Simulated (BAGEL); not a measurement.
# RI-MP2/cc-pVDZ (density fitting with qzvpp-jkfit) run of CH4BFSe (SMILES C[Se]BF)

Aim: the energy change on altering one bond length of CH4BFSe at RI-MP2/cc-pVDZ (density fitting with qzvpp-jkfit), from 2 runs. 

Program for the calculation: BAGEL 1.2.2.

4 further runs of the same task are left out: 2 that didn't finish, 2 set aside as unsound or not needed. Runs told in other sessions of the task aren't counted.

## Step 1: Starting point

The species is CH4BFSe (8 atoms), meant as a singlet with charge 0. SMILES: `C[Se]BF`. The shape is that of a PBE0-D4/def2-TZVP optimisation. This is one conformer, not always the lowest.

Bond lengths: C1–Se2 1.951 Å, Se2–B3 1.922 Å, B3–F4 1.322 Å, C1–H5 1.088 Å, C1–H6 1.088 Å, C1–H7 1.088 Å, B3–H8 1.198 Å. Angles: C1–Se2–B3 98.6°, Se2–B3–F4 119.1°, Se2–C1–H5 109.1°, Se2–C1–H6 108.7°, Se2–C1–H7 108.8°, Se2–B3–H8 121.2°, F4–B3–H8 119.7°, H5–C1–H6 110.1°, H5–C1–H7 110.1°, H6–C1–H7 110.1°.

## Step 2: A single-point energy at RI-MP2/cc-pVDZ (density fitting with qzvpp-jkfit)

File calc.json:

```json
{ "bagel" : [

{
  "title" : "molecule",
  "basis" : "cc-pvdz.json",
  "df_basis" : "qzvpp-jkfit",
  "angstrom" : "true",
  "geometry" : [
    { "atom" : "C", "xyz" : [   -0.616800,    1.012200,   -0.552300 ] },
    { "atom" : "Se", "xyz" : [    0.736900,    0.681100,    0.812600 ] },
    { "atom" : "B", "xyz" : [    0.806100,   -1.235400,    0.688400 ] },
    { "atom" : "F", "xyz" : [    1.634200,   -1.902200,    1.474400 ] },
    { "atom" : "H", "xyz" : [   -0.942100,    0.061000,   -0.968400 ] },
    { "atom" : "H", "xyz" : [   -1.457800,    1.525900,   -0.092200 ] },
    { "atom" : "H", "xyz" : [   -0.182300,    1.632700,   -1.332700 ] },
    { "atom" : "H", "xyz" : [    0.114100,   -1.832300,   -0.085600 ] }
  ]
},
{
  "title" : "hf"
},
{
  "title" : "mp2",
  "ncore" : 12
}

]}
```

The basis set cc-pVDZ is read from a file made from the Basis Set Exchange's data (not shown).

The run is started by

```bash
BAGEL_NUM_THREADS=1 BAGEL calc.json > calc.out
```

What it wrote:

```text
* using 1 threads per process

  ===============================================================
  ===============================================================

  *** Geometry ***

  { "atom" : "C", "xyz" : [     -1.165583,      1.912781,     -1.043696 ] },
  { "atom" : "Se", "xyz" : [      1.392539,      1.287092,      1.535591 ] },
  { "atom" : "B", "xyz" : [      1.523308,     -2.334568,      1.300887 ] },
  { "atom" : "F", "xyz" : [      3.088190,     -3.594637,      2.786212 ] },
  { "atom" : "H", "xyz" : [     -1.780311,      0.115273,     -1.830011 ] },
  { "atom" : "H", "xyz" : [     -2.754843,      2.883533,     -0.174233 ] },
  { "atom" : "H", "xyz" : [     -0.344497,      3.085356,     -2.518438 ] },
  { "atom" : "H", "xyz" : [      0.215618,     -3.462545,     -0.161761 ] },

  Number of auxiliary basis functions:      565

  Since a DF basis is specified, we compute 2- and 3-index integrals:
    o Being stored without compression. Storage requirement is 0.036 GB

  Number of basis functions:       89
  Number of electrons      :       58

    * METHOD: MOLECULE                             0.30

  *** RHF ***

  === Nuclear Repulsion ===
   239.0582970931

      * DIIS with orbital gradients will be used.

  === RHF iteration (cc-pvdz.json) ===
      0      -2564.04024496          0.01313961           0.10
      1      -2564.16055284          0.00749796           0.09
      2      -2564.20704573          0.00138361           0.09
      3      -2564.20902576          0.00040834           0.09
      4      -2564.20916272          0.00008837           0.09
      5      -2564.20917526          0.00003010           0.09
      6      -2564.20917708          0.00001425           0.09
      7      -2564.20917747          0.00000386           0.09
      8      -2564.20917751          0.00000103           0.09
      9      -2564.20917751          0.00000027           0.09
     10      -2564.20917751          0.00000010           0.09
     11      -2564.20917751          0.00000004           0.09
     12      -2564.20917751          0.00000001           0.09
    * SCF iteration converged.

    * Permanent dipole moment:
           (    0.646420,    -0.218614,     0.645066) a.u.

    * METHOD: HF                                   1.41

  *** RHF ***

  === Nuclear Repulsion ===
   239.0582970931

      * DIIS with orbital gradients will be used.

  === RHF iteration (cc-pvdz.json) ===
      0      -2564.20917751          0.00000000           0.09
    * SCF iteration converged.

    * Permanent dipole moment:
           (    0.646420,    -0.218613,     0.645065) a.u.

  === DF-MP2 calculation ===

    * freezing 12 orbitals
    * 3-index integral transformation done
    * assembly done

      MP2 correlation energy:   -0.5494478353      0.06

      MP2 total energy:       -2564.7586253451

    * METHOD: MP2                                  0.26

  ===============================================================
```

Wall time 2.1 s (1 thread of Arm Neoverse V2, shared host); peak memory 0.15 GiB.

## Step 3: The distorted shape at the same level

File mp2.json:

```json
{ "bagel": [

{
  "title": "molecule",
  "basis": "cc-pvdz.json",
  "df_basis": "qzvpp-jkfit",
  "angstrom": true,
  "geometry": [
    { "atom": "C", "xyz": [      -1.022937,       1.111537,      -0.961797 ] },
    { "atom": "Se", "xyz": [       0.736900,       0.681100,       0.812600 ] },
    { "atom": "B", "xyz": [       0.806100,      -1.235400,       0.688400 ] },
    { "atom": "F", "xyz": [       1.634200,      -1.902200,       1.474400 ] },
    { "atom": "H", "xyz": [      -1.348237,       0.160337,      -1.377897 ] },
    { "atom": "H", "xyz": [      -1.863937,       1.625237,      -0.501697 ] },
    { "atom": "H", "xyz": [      -0.588437,       1.732037,      -1.742197 ] },
    { "atom": "H", "xyz": [       0.114100,      -1.832300,      -0.085600 ] }
  ]
},

{ "title": "hf" },

{ "title": "mp2", "ncore": 12 }

]}
```

The basis set cc-pVDZ is read from a file made from the Basis Set Exchange's data (not shown).

The run is started by

```bash
BAGEL_NUM_THREADS=1 BAGEL mp2.json > mp2.out
```

What it wrote:

```text
* using 1 threads per process

  ===============================================================
  ===============================================================

  *** Geometry ***

  { "atom" : "C", "xyz" : [     -1.933071,      2.100501,     -1.817533 ] },
  { "atom" : "Se", "xyz" : [      1.392539,      1.287092,      1.535591 ] },
  { "atom" : "B", "xyz" : [      1.523308,     -2.334568,      1.300887 ] },
  { "atom" : "F", "xyz" : [      3.088190,     -3.594637,      2.786212 ] },
  { "atom" : "H", "xyz" : [     -2.547799,      0.302993,     -2.603848 ] },
  { "atom" : "H", "xyz" : [     -3.522330,      3.071253,     -0.948070 ] },
  { "atom" : "H", "xyz" : [     -1.111985,      3.273076,     -3.292275 ] },
  { "atom" : "H", "xyz" : [      0.215618,     -3.462545,     -0.161761 ] },

  Number of auxiliary basis functions:      565

  Since a DF basis is specified, we compute 2- and 3-index integrals:
    o Being stored without compression. Storage requirement is 0.036 GB

  Number of basis functions:       89
  Number of electrons      :       58

    * METHOD: MOLECULE                             0.30

  *** RHF ***

  === Nuclear Repulsion ===
   220.2423114768

      * DIIS with orbital gradients will be used.

  === RHF iteration (cc-pvdz.json) ===
      0      -2563.96485065          0.01398599           0.09
      1      -2564.08887483          0.00888232           0.09
      2      -2564.15212107          0.00134460           0.09
      3      -2564.15440716          0.00032491           0.09
      4      -2564.15452306          0.00010950           0.09
      5      -2564.15455230          0.00004346           0.09
      6      -2564.15455632          0.00001906           0.09
      7      -2564.15455682          0.00000482           0.09
      8      -2564.15455684          0.00000171           0.09
      9      -2564.15455684          0.00000045           0.09
     10      -2564.15455684          0.00000014           0.09
     11      -2564.15455684          0.00000006           0.09
     12      -2564.15455684          0.00000002           0.09
     13      -2564.15455684          0.00000001           0.09
    * SCF iteration converged.

    * Permanent dipole moment:
           (    0.886068,    -0.286093,     0.885785) a.u.

    * METHOD: HF                                   1.46

  *** RHF ***

  === Nuclear Repulsion ===
   220.2423114768

      * DIIS with orbital gradients will be used.

  === RHF iteration (cc-pvdz.json) ===
      0      -2564.15455684          0.00000001           0.09
    * SCF iteration converged.

    * Permanent dipole moment:
           (    0.886069,    -0.286094,     0.885785) a.u.

  === DF-MP2 calculation ===

    * freezing 12 orbitals
    * 3-index integral transformation done
    * assembly done

      MP2 correlation energy:   -0.5515666675      0.06

      MP2 total energy:       -2564.7061235109

    * METHOD: MP2                                  0.25

  ===============================================================
```

It took 2.1 s on 1 thread of Arm Neoverse V2, shared host; peak memory 0.15 GiB.

## Step 4: What came out

Level: RI-MP2/cc-pVDZ (density fitting with qzvpp-jkfit), 12 core orbitals frozen.

| quantity | value |
| --- | --- |
| first shape: total energy | -2564.75863 Eh |
| first shape: correlation energy (12 core orbitals frozen) | -549.4 mEh |
| distorted shape: total energy | -2564.70612 Eh |
| distorted shape: correlation energy (12 core orbitals frozen) | -551.6 mEh |
| energy change with the C1–Se2 bond stretched from 1.951 to 2.536 Å | 1.429 eV |

What this shows: With the C1–Se2 bond stretched from 1.951 to 2.536 Å the energy rises by 1.43 eV (33 kcal/mol). The first shape isn't relaxed at this level, so the change isn't measured from a minimum.
